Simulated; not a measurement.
# CO on a two-dimensional sheet of MgO of the honeycomb type: a probe moved over the surface at fixed height

Aim: map the energy of CO on a two-dimensional sheet of MgO of the honeycomb type (2 atoms of substrate and one adsorbate in a 1 × 1 cell) over two coordinates, and find its wells, ridges and stiffness.

Program: an electronic-structure code. Level of theory: DFT PBE+D3(BJ), scalar-relativistic, plane waves, PAW. These are calculated values, not measurements.

5 further runs of the same task are left out: 5 set aside as unsound or not needed.

## Step 1: The structure to begin with

It takes space group P-6m2 (No. 187, hexagonal). Conventional cell: a = 3.295 Å, b = 3.295 Å, c = 19.150 Å, α = 90.00°, β = 90.00°, γ = 120.00°. Mg (site symmetry -6m2) has 3 O at 1.90 Å as nearest neighbours. O (site symmetry -6m2) is surrounded by 3 Mg at 1.90 Å.

As a file:

```
CELL_PARAMETERS angstrom
3.29452 0.00000 0.00000
-1.64726 2.85314 0.00000
0.00000 0.00000 19.15000
ATOMIC_POSITIONS crystal
Mg 0.33333 0.66667 0.20888
O 0.66667 0.33333 0.20888
```

This is the clean substrate in the cell of the map, relaxed beforehand with the same method.

## Step 2: Setting up the map

Atoms count from 1 in the order of the input.

CO (O end down) is moved over the surface cell at a fixed height above a rigid substrate; the origin of the map has the adsorbate above Mg1; the height is held at 4.00 Å.

- position of O3 along the first surface vector, from above Mg1: 6 values from 0.000 to 0.833, periodic
- position of O3 along the second surface vector, from above Mg1: 6 values from 0.000 to 0.833, periodic

Nothing else is relaxed. Points are written as (first, second).

The two vectors of the plane (Å): (3.295, 0.000, 0.000); (-1.647, 2.853, 0.000).

Below, 8 of the grid's runs; all are launched alike.

## Step 3: Grid point (0/6, 0/6) of the map's two axes

The cell repeats along c, and a dipole correction in the vacuum removes the field between the copies.

Input file input.yaml:

```yaml
crystal:
  lattice:
    - [3.2945171172, 0.0, 0.0]
    - [-1.6472585586, 2.8531355167, 0.0]
    - [0.0, 0.0, 19.15]
  atoms:
    - { symbol: Mg, position: [0.3333333333, 0.6666666667, 0.2088772846] }
    - { symbol: O, position: [0.6666666667, 0.3333333333, 0.2088772846] }
    - { symbol: O, position: [0.3333333333, 0.6666666667, 0.4177545692] }
    - { symbol: C, position: [0.3333333333, 0.6666666667, 0.4778067885] }
basis:
  ecutwfc: 420
kpoints:
  mp_grid: { grid: [9, 9, 1] }
hamiltonian:
  xc: pbe
  pseudopotentials: { kind: paw, paw: { folder: soft_1 } }
  dispersion: d3bj
scf:
  occupations: { method: gaussian, width: 0.05 }
output:
  forces: true
  eigenvalues: true
efield:
  axis: 3
  dipole_correction: true
  ramp_width: 0.04
```

Started as:

```
$ dft run input.yaml --threads 1 --pin off --max-ram 3072MiB --backend cpu --events-out ev --progress --plain --runs-dir out
```

What it wrote, shortened:

```text
Warning: RAYON_NUM_THREADS=1 ignored (pool sized by the plan → 1); use --threads N
[...]
Pseudopotentials: kind: paw
Pseudopotential: Mg, paw, valence charge 10, recommended cutoff 420 eV (normal), <dir>
Pseudopotential: O, paw, valence charge 6, recommended cutoff 420 eV (normal), <dir>
Pseudopotential: C, paw, valence charge 4, recommended cutoff 420 eV (normal), <dir>
Functional definition: PBE
[...]
Crystal: 4 atoms, lattice volume = 180.004 Å³
Basis set: ecut = 420 eV, 3545 PW (Γ), exchange–correlation on 48×48×270 points (8 copies of the dense FFT grid, shifted against one another)
Bands: 17, of which v1, the nominal top of the filled ones, is band 13 counted from 1 (12 counted from 0)
Symmetry: 6 space group operations
Space group: P3m1 (ITA 156), of the structure as read, at distance tolerance 5.6e-5 Å
k-points: 12 of 81 (time reversal used)
[...]
SCF iter   1: F=—  HF=-3314.055126 eV  |F-HF|=—  |Δ(HF+E_count)|=         —  Δρ=8.36e-2  dr2=1.34e1  ethr=3.10e-3  p=-0.000 e·Å  D=-2.48e-6 V/Å  ΔV_dip=0.00 eV  dr2_dipole=9.58e-3  V_vac-E_F(+/−)=7.66/7.66 eV  ⟨swp⟩=6.2  Hψ=1159  notcnv=0
[...]
SCF iter  10: F=-3310.058145 eV  HF=-3310.058145 eV  |F-HF|=5.40e-8  |Δ(HF+E_count)|=   1.11e-7  Δρ=2.80e-6  dr2=6.24e-8  ethr=3.85e-10  p=-0.024 e·Å  D=-2.44e-2 V/Å  ΔV_dip=0.47 eV  dr2_dipole=2.63e-8  V_vac-E_F(+/−)=5.07/4.60 eV  ⟨swp⟩=5.8  Hψ=1214  notcnv=0
[...]
SCF converged after 10 iterations
Free energy (F): -3310.058145 eV
[...]
E sigma→0 (E₀):  -3310.058145 eV
Fermi energy:    -2.175109 eV
Dipole field:    D = -0.024199 V/Å  (p = -0.024073 e·Å, saw-weighted, corrected)
Work function:   Φ+ = 5.0705 eV   Φ− = 4.6071 eV
Levels:          The Fermi level and band energies are counted from a zero that moves with the ramp; work functions are not
[...]
--- Forces (eV/Å), atoms counted from 1 ---
  atom   1  Mg    -0.00000000     0.00000000     0.03091164
  atom   2  O      0.00000000    -0.00000000     0.00639824
  atom   3  O      0.00000000    -0.00000000     1.51721009
  atom   4  C     -0.00000000     0.00000000    -1.55456464
[...]
--- Band table (eV; the first three rows and the last of 12) ---
  k-point 0: bands = ["-75.1143", "-42.0097", "-41.7978", "-41.7978", "-27.1089", "-18.4498", "-12.3283", "-9.0867", "-9.0867", "-7.8509", "-4.0558", "-3.4297", "-3.4297", "0.3427", "1.0735", "1.0735", "2.0563"]
[...]
```

Run time: 4.8 s. Hardware: 1 thread of Intel Xeon Platinum 8259CL at 2.50GHz (Skylake/Cascade Lake), shared host; peak memory 0.4 GiB.

This gives gap on the mesh 1.88 eV; ionisation potential 6.01 eV (top face), 5.54 eV (bottom face); electron affinity 4.13 eV (top face), 3.67 eV (bottom face); dipole along +c -0.024 e·Å per cell.

## Step 4: Grid point (2/6, 4/6) of the map's two axes

input.yaml: that of step 3 with these lines changed.

```diff
@@ -8,4 +8,4 @@
     - { symbol: O, position: [0.6666666667, 0.3333333333, 0.2088772846] }
-    - { symbol: O, position: [0.3333333333, 0.6666666667, 0.4177545692] }
-    - { symbol: C, position: [0.3333333333, 0.6666666667, 0.4778067885] }
+    - { symbol: O, position: [0.6666666667, 1.3333333333, 0.4177545692] }
+    - { symbol: C, position: [0.6666666667, 1.3333333333, 0.4778067885] }
 basis:
```

Started as:

```
$ dft run input.yaml --threads 1 --pin off --max-ram 3072MiB --backend cpu --events-out ev --progress --plain --runs-dir out
```

What it wrote:

```text
Warning: RAYON_NUM_THREADS=1 ignored (pool sized by the plan → 1); use --threads N
Engine: dft, x86_64-unknown-linux-gnu
[... 5 set-up lines as earlier in the session ...]
  parameter kappa = 0.804
  parameter beta = 0.06672455060314922
  exchange = pbe_x(kappa = kappa, mu = beta*pi^2/3)
  correlation = pbe_c(beta = beta)
Crystal: 4 atoms, lattice volume = 180.004 Å³
Basis set: ecut = 420 eV, 3545 PW (Γ), exchange–correlation on 48×48×270 points (8 copies of the dense FFT grid, shifted against one another)
Bands: 17, of which v1, the nominal top of the filled ones, is band 13 counted from 1 (12 counted from 0)
[... 2 set-up lines as earlier in the session ...]
k-points: 12 of 81 (time reversal used)
Non-local potential: Mg, projectors of the file, l = 0: 3, l = 1: 2, l = 2: 1
Non-local potential: O, projectors of the file, l = 0: 2, l = 1: 2, l = 2: 1
Non-local potential: C, projectors of the file, l = 0: 2, l = 1: 2, l = 2: 1
PAW form: soft (Blöchl's): semilocal exchange-correlation on the pseudo side does not see the compensation charge
PAW one-centre angular grid: Mg, 110 points (default); XC on 64 Gauss nodes
PAW one-centre angular grid: O, 110 points (default); XC on 64 Gauss nodes
PAW one-centre angular grid: C, 110 points (default); XC on 64 Gauss nodes
Initial wavefunctions: pseudopotential atomic-orbital guess
Functional: x = pbe(κ = 0.804, μ = 0.2195149727645171), c = pbe(β = 0.06672455060314922)
SCF iter   1: F=—  HF=-3314.053934 eV  |F-HF|=—  |Δ(HF+E_count)|=         —  Δρ=8.37e-2  dr2=1.35e1  ethr=3.10e-3  p=-0.000 e·Å  D=-2.48e-6 V/Å  ΔV_dip=0.00 eV  dr2_dipole=9.42e-3  V_vac-E_F(+/−)=7.66/7.66 eV  ⟨swp⟩=6.4  Hψ=1168  notcnv=0
efield: sawtooth ramp at fractional position 0.8233 (placed from the atoms, in the widest stretch of the axis that holds none; the zero of the levels goes with the place), width 0.0400; the density the first Hamiltonian is built on has a dipole p = -0.000 e·Å; the dipole correction subtracts the counter field D = -2.48e-6 V/Å, which shifts the + side's vacuum level by +0.00 eV against the − side's; the planar-averaged density in the ramp window peaks in size at 6.8e-6 e/Å³
preconditioner: auto → none  [insulator: Δε(μ)=5.243 eV  Ē_g=10.771 eV  σ=0.050 eV  W_gap=1.00  n_scr=12 (ndim 8)  ℏωp=10.4 eV  f_vac=0.541  D(μ)=0.00/eV (n_scr^D=0)  ε∞_Penn≈1.9]
SCF iter   2: F=—  HF=-3311.615233 eV  |F-HF|=—  |Δ(HF+E_count)|=    2.44e0  Δρ=7.96e-2  dr2=1.17e1  ethr=3.10e-3  p=0.068 e·Å  D=6.88e-2 V/Å  ΔV_dip=-1.32 eV  dr2_dipole=1.63e0  V_vac-E_F(+/−)=3.21/4.52 eV  ⟨swp⟩=4.3  Hψ=630  notcnv=0
preconditioner: auto → LDOS  [metal: Δε(μ)=0.042 eV  Ē_g=9.346 eV  σ=0.050 eV  W_gap=0.43  n_scr=12 (ndim 8)  ℏωp=11.1 eV  f_vac=0.587  D(μ)=6.03/eV (n_scr^D=56)  β→1.0]
SCF iter   3: F=—  HF=-3310.157965 eV  |F-HF|=—  |Δ(HF+E_count)|=    1.46e0  Δρ=1.22e-2  dr2=4.68e-1  ethr=3.10e-3  p=0.005 e·Å  D=4.76e-3 V/Å  ΔV_dip=-0.09 eV  dr2_dipole=2.69e-3  V_vac-E_F(+/−)=5.54/5.63 eV  ⟨swp⟩=3.1  Hψ=494  notcnv=0
SCF iter   4: F=—  HF=-3310.180057 eV  |F-HF|=—  |Δ(HF+E_count)|=   2.21e-2  Δρ=1.71e-2  dr2=5.95e-1  ethr=1.80e-3  p=0.019 e·Å  D=1.92e-2 V/Å  ΔV_dip=-0.37 eV  dr2_dipole=9.41e-4  V_vac-E_F(+/−)=4.85/5.22 eV  ⟨swp⟩=3.2  Hψ=479  notcnv=0
SCF iter   5: F=—  HF=-3310.051542 eV  |F-HF|=—  |Δ(HF+E_count)|=   1.29e-1  Δρ=2.18e-3  dr2=8.43e-3  ethr=1.80e-3  p=-0.009 e·Å  D=-9.23e-3 V/Å  ΔV_dip=0.18 eV  dr2_dipole=8.65e-4  V_vac-E_F(+/−)=4.95/4.78 eV  ⟨swp⟩=2.2  Hψ=462  notcnv=0
SCF iter   6: F=—  HF=-3310.053236 eV  |F-HF|=—  |Δ(HF+E_count)|=   1.69e-3  Δρ=6.10e-4  dr2=5.13e-4  ethr=3.24e-5  p=-0.018 e·Å  D=-1.86e-2 V/Å  ΔV_dip=0.36 eV  dr2_dipole=2.29e-5  V_vac-E_F(+/−)=5.02/4.66 eV  ⟨swp⟩=2.0  Hψ=432  notcnv=0
SCF iter   7: F=—  HF=-3310.053625 eV  |F-HF|=—  |Δ(HF+E_count)|=   3.88e-4  Δρ=1.94e-4  dr2=1.44e-4  ethr=1.97e-6  p=-0.023 e·Å  D=-2.30e-2 V/Å  ΔV_dip=0.44 eV  dr2_dipole=1.91e-5  V_vac-E_F(+/−)=5.08/4.64 eV  ⟨swp⟩=2.0  Hψ=359  notcnv=0
SCF iter   8: F=—  HF=-3310.053596 eV  |F-HF|=—  |Δ(HF+E_count)|=   2.90e-5  Δρ=4.26e-5  dr2=6.46e-6  ethr=5.56e-7  p=-0.026 e·Å  D=-2.57e-2 V/Å  ΔV_dip=0.49 eV  dr2_dipole=1.67e-6  V_vac-E_F(+/−)=5.08/4.59 eV  ⟨swp⟩=2.0  Hψ=248  notcnv=0
SCF iter   9: F=—  HF=-3310.053648 eV  |F-HF|=—  |Δ(HF+E_count)|=   5.23e-5  Δρ=2.17e-5  dr2=1.01e-6  ethr=2.48e-8  p=-0.025 e·Å  D=-2.49e-2 V/Å  ΔV_dip=0.48 eV  dr2_dipole=5.66e-9  V_vac-E_F(+/−)=5.08/4.60 eV  ⟨swp⟩=2.0  Hψ=288  notcnv=0
SCF iter  10: F=-3310.053648 eV  HF=-3310.053648 eV  |F-HF|=2.85e-8  |Δ(HF+E_count)|=   1.47e-8  Δρ=2.56e-6  dr2=3.92e-8  ethr=3.85e-10  p=-0.025 e·Å  D=-2.48e-2 V/Å  ΔV_dip=0.47 eV  dr2_dipole=1.62e-8  V_vac-E_F(+/−)=5.08/4.60 eV  ⟨swp⟩=5.7  Hψ=1187  notcnv=0
SCF 1 converged in 10 iterations: F = -3310.053648 eV  dr2 = 3.92e-8
SCF converged after 10 iterations
Free energy (F): -3310.053648 eV
Harris-Foulkes:  -3310.053648 eV  (|F-HF|=2.85e-8)
Internal energy: -3310.053648 eV  (E = F + TS)
E sigma→0 (E₀):  -3310.053648 eV
Fermi energy:    -2.172454 eV
Dipole field:    D = -0.024606 V/Å  (p = -0.024477 e·Å, saw-weighted, corrected)
Work function:   Φ+ = 5.0750 eV   Φ− = 4.6038 eV
Levels:          The Fermi level and band energies are counted from a zero that moves with the ramp; work functions are not
--- Per-component energies (eV) ---
  E_band       = -592.585884
  E_kinetic    = 483.819637
  E_local      = -10991.035261  (includes V_loc(G=0)·N_el)
  E_nonlocal   = 326.216082
  E_hartree    = 4996.917793
  E_xc         = -212.930162
  E_vxc        = -269.319132  (∫ρ·V_xc dr)
  E_paw        = -725.054941  (= ΣΔE_a)
  E_vpaw       = -135.542655  (= ΣTr[D̂ρ^β])
  E_aug_tail   = 0.001294  (compensation charges beyond the density's cutoff)
  E_efield     = 0.000301  (sawtooth field / dipole correction)
  E_vefield    = -0.549340  (∫n·V_field dr)
  E_ewald      = 2812.312677
  E_disp       = -0.301069  (pairwise vdW)
  E_smearing   = -0.000000  (= −TS)
  E_closure    = -0.000000  (closes the sum)
  Σ components = -3310.053648   (vs F -3310.053648, Δ=0.00e0)
--- Forces (eV/Å), atoms counted from 1 ---
  atom   1  Mg    -0.00000000     0.00000000     0.01905792
  atom   2  O      0.00000000    -0.00000000     0.00634894
  atom   3  O      0.00000000    -0.00000000     1.52341909
  atom   4  C     -0.00000000    -0.00000000    -1.54892415
  max |Σ_I F_I| component: 9.82e-5 eV/Å
--- Band table (eV; the first three rows and the last of 12) ---
  k-point 0: bands = ["-75.1177", "-42.0133", "-41.8011", "-41.8011", "-27.1002", "-18.4512", "-12.3086", "-9.0787", "-9.0787", "-7.8419", "-4.0568", "-3.4314", "-3.4314", "0.3401", "1.0817", "1.0817", "2.0525"]
  k-point 1: bands = ["-75.1175", "-42.0130", "-41.8049", "-41.8020", "-27.0840", "-18.4013", "-12.2720", "-9.2847", "-9.1088", "-7.6683", "-3.9693", "-3.7537", "-3.4590", "0.6587", "0.8127", "1.0236", "2.2466"]
  k-point 2: bands = ["-75.1170", "-42.0122", "-41.8145", "-41.8042", "-27.0424", "-18.2726", "-12.1777", "-9.6921", "-9.1840", "-7.3187", "-4.4153", "-3.7362", "-3.5272", "0.0290", "0.8826", "1.5955", "2.7684"]
  k-point 11: bands = ["-75.1158", "-42.0104", "-41.8288", "-41.8181", "-26.9408", "-17.9528", "-11.9457", "-9.9345", "-9.9342", "-6.5120", "-4.7747", "-4.6954", "-3.1115", "-0.6366", "-0.6355", "5.4476", "5.8448"]
```

Run time: 4.8 s. Hardware: 1 thread of Intel Xeon Platinum 8259CL at 2.50GHz (Skylake/Cascade Lake), shared host; peak memory 0.41 GiB.

From the log: gap on the mesh 1.88 eV; ionisation potential 6.01 eV (top face), 5.54 eV (bottom face); electron affinity 4.13 eV (top face), 3.66 eV (bottom face); dipole along +c -0.024 e·Å per cell.

## Step 5: Point (4/6, 2/6) of the map's two axes

input.yaml: that of step 4 with these lines changed.

```diff
@@ -8,4 +8,4 @@
     - { symbol: O, position: [0.6666666667, 0.3333333333, 0.2088772846] }
-    - { symbol: O, position: [0.6666666667, 1.3333333333, 0.4177545692] }
-    - { symbol: C, position: [0.6666666667, 1.3333333333, 0.4778067885] }
+    - { symbol: O, position: [1.0, 1.0, 0.4177545692] }
+    - { symbol: C, position: [1.0, 1.0, 0.4778067885] }
 basis:
```

Started as:

```
$ dft run input.yaml --threads 1 --pin off --max-ram 3072MiB --backend cpu --events-out ev --progress --plain --runs-dir out
```

What it wrote, shortened:

```text
Warning: RAYON_NUM_THREADS=1 ignored (pool sized by the plan → 1); use --threads N
[...]
[... 5 set-up lines as earlier in the session ...]
[...]
Crystal: 4 atoms, lattice volume = 180.004 Å³
Basis set: ecut = 420 eV, 3545 PW (Γ), exchange–correlation on 48×48×270 points (8 copies of the dense FFT grid, shifted against one another)
Bands: 17, of which v1, the nominal top of the filled ones, is band 13 counted from 1 (12 counted from 0)
[... 2 set-up lines as earlier in the session ...]
k-points: 12 of 81 (time reversal used)
[...]
SCF converged after 11 iterations
an eigenvalue changed by more than its tolerance at an iteration that met the thresholds in force, so the SCF went on 1 time: the last check found none over its tolerance
Free energy (F): -3310.056202 eV
[...]
E sigma→0 (E₀):  -3310.056202 eV
Fermi energy:    -2.174641 eV
Dipole field:    D = -0.025499 V/Å  (p = -0.025365 e·Å, saw-weighted, corrected)
Work function:   Φ+ = 5.0835 eV   Φ− = 4.5952 eV
Levels:          The Fermi level and band energies are counted from a zero that moves with the ramp; work functions are not
[...]
--- Forces (eV/Å), atoms counted from 1 ---
  atom   1  Mg    -0.00000000     0.00000000     0.02689304
  atom   2  O      0.00000000    -0.00000000     0.00655939
  atom   3  O      0.00000000     0.00000000     1.51769272
  atom   4  C     -0.00000000    -0.00000000    -1.55110815
[...]
--- Band table (eV; the first three rows and the last of 12) ---
  k-point 0: bands = ["-75.1239", "-42.0194", "-41.8073", "-41.8073", "-27.0971", "-18.4589", "-12.3105", "-9.0753", "-9.0753", "-7.8387", "-4.0650", "-3.4388", "-3.4388", "0.3322", "1.0851", "1.0851", "2.0471"]
[...]
```

Wall time 5.3 s (1 thread of Intel Xeon Platinum 8259CL at 2.50GHz (Skylake/Cascade Lake), shared host); peak memory 0.41 GiB.

This gives gap on the mesh 1.89 eV; ionisation potential 6.03 eV (top face), 5.54 eV (bottom face); electron affinity 4.14 eV (top face), 3.65 eV (bottom face); dipole along +c -0.025 e·Å per cell.

## Step 6: The run at (0/6, 3/6) of the map's two axes

input.yaml: that of step 5 with these lines changed.

```diff
@@ -8,4 +8,4 @@
     - { symbol: O, position: [0.6666666667, 0.3333333333, 0.2088772846] }
-    - { symbol: O, position: [1.0, 1.0, 0.4177545692] }
-    - { symbol: C, position: [1.0, 1.0, 0.4778067885] }
+    - { symbol: O, position: [0.3333333333, 1.1666666667, 0.4177545692] }
+    - { symbol: C, position: [0.3333333333, 1.1666666667, 0.4778067885] }
 basis:
```

Started as:

```
$ dft run input.yaml --threads 1 --pin off --max-ram 3072MiB --backend cpu --events-out ev --progress --plain --runs-dir out
```

What it wrote, shortened:

```text
[...]
SCF converged after 10 iterations
Free energy (F): -3310.055252 eV
[...]
E sigma→0 (E₀):  -3310.055252 eV
Fermi energy:    -2.174083 eV
Dipole field:    D = -0.024909 V/Å  (p = -0.024779 e·Å, saw-weighted, corrected)
Work function:   Φ+ = 5.0781 eV   Φ− = 4.6011 eV
Levels:          The Fermi level and band energies are counted from a zero that moves with the ramp; work functions are not
[...]
--- Forces (eV/Å), atoms counted from 1 ---
  atom   1  Mg    -0.00016445    -0.00009494     0.02391816
  atom   2  O      0.00205899     0.00118876     0.00643512
  atom   3  O     -0.00306402    -0.00176901     1.51982091
  atom   4  C      0.00116841     0.00067458    -1.55022521
[...]
--- Band table (eV; the first three rows and the last of 25) ---
  k-point 0: bands = ["-75.1208", "-42.0163", "-41.8042", "-41.8042", "-27.0992", "-18.4552", "-12.3111", "-9.0784", "-9.0766", "-7.8408", "-4.0610", "-3.4353", "-3.4351", "0.3360", "1.0822", "1.0836", "2.0501"]
[...]
```

Wall time 9.1 s (1 thread of Intel Xeon Platinum 8259CL at 2.50GHz (Skylake/Cascade Lake), shared host); peak memory 0.44 GiB.

This gives gap on the mesh 1.89 eV; ionisation potential 6.02 eV (top face), 5.54 eV (bottom face); electron affinity 4.13 eV (top face), 3.66 eV (bottom face); dipole along +c -0.025 e·Å per cell.

## Step 7: Point (1/6, 2/6) of the map's two axes

input.yaml: that of step 6 with these lines changed.

```diff
@@ -8,4 +8,4 @@
     - { symbol: O, position: [0.6666666667, 0.3333333333, 0.2088772846] }
-    - { symbol: O, position: [0.3333333333, 1.1666666667, 0.4177545692] }
-    - { symbol: C, position: [0.3333333333, 1.1666666667, 0.4778067885] }
+    - { symbol: O, position: [0.5, 1.0, 0.4177545692] }
+    - { symbol: C, position: [0.5, 1.0, 0.4778067885] }
 basis:
```

Started as:

```
$ dft run input.yaml --threads 1 --pin off --max-ram 3072MiB --backend cpu --events-out ev --progress --plain --runs-dir out
```

What it wrote, shortened:

```text
[...]
SCF converged after 10 iterations
Free energy (F): -3310.055901 eV
[...]
E sigma→0 (E₀):  -3310.055901 eV
Fermi energy:    -2.173895 eV
Dipole field:    D = -0.024523 V/Å  (p = -0.024394 e·Å, saw-weighted, corrected)
Work function:   Φ+ = 5.0739 eV   Φ− = 4.6043 eV
Levels:          The Fermi level and band energies are counted from a zero that moves with the ramp; work functions are not
[...]
--- Forces (eV/Å), atoms counted from 1 ---
  atom   1  Mg     0.00000000     0.00144479     0.02518652
  atom   2  O      0.00000000     0.00238916     0.00647785
  atom   3  O      0.00000000    -0.00593490     1.51986884
  atom   4  C      0.00000000     0.00210074    -1.55159945
[...]
--- Band table (eV; the first three rows and the last of 25) ---
  k-point 0: bands = ["-75.1170", "-42.0125", "-41.8005", "-41.8005", "-27.1036", "-18.4516", "-12.3174", "-9.0818", "-9.0817", "-7.8454", "-4.0574", "-3.4317", "-3.4316", "0.3399", "1.0785", "1.0786", "2.0532"]
[...]
```

Run time: 9.1 s. Hardware: 1 thread of Intel Xeon Platinum 8259CL at 2.50GHz (Skylake/Cascade Lake), shared host; peak memory 0.44 GiB.

This gives gap on the mesh 1.88 eV; ionisation potential 6.01 eV (top face), 5.54 eV (bottom face); electron affinity 4.13 eV (top face), 3.66 eV (bottom face); dipole along +c -0.024 e·Å per cell.

(Part 1 of 2 ends here.)
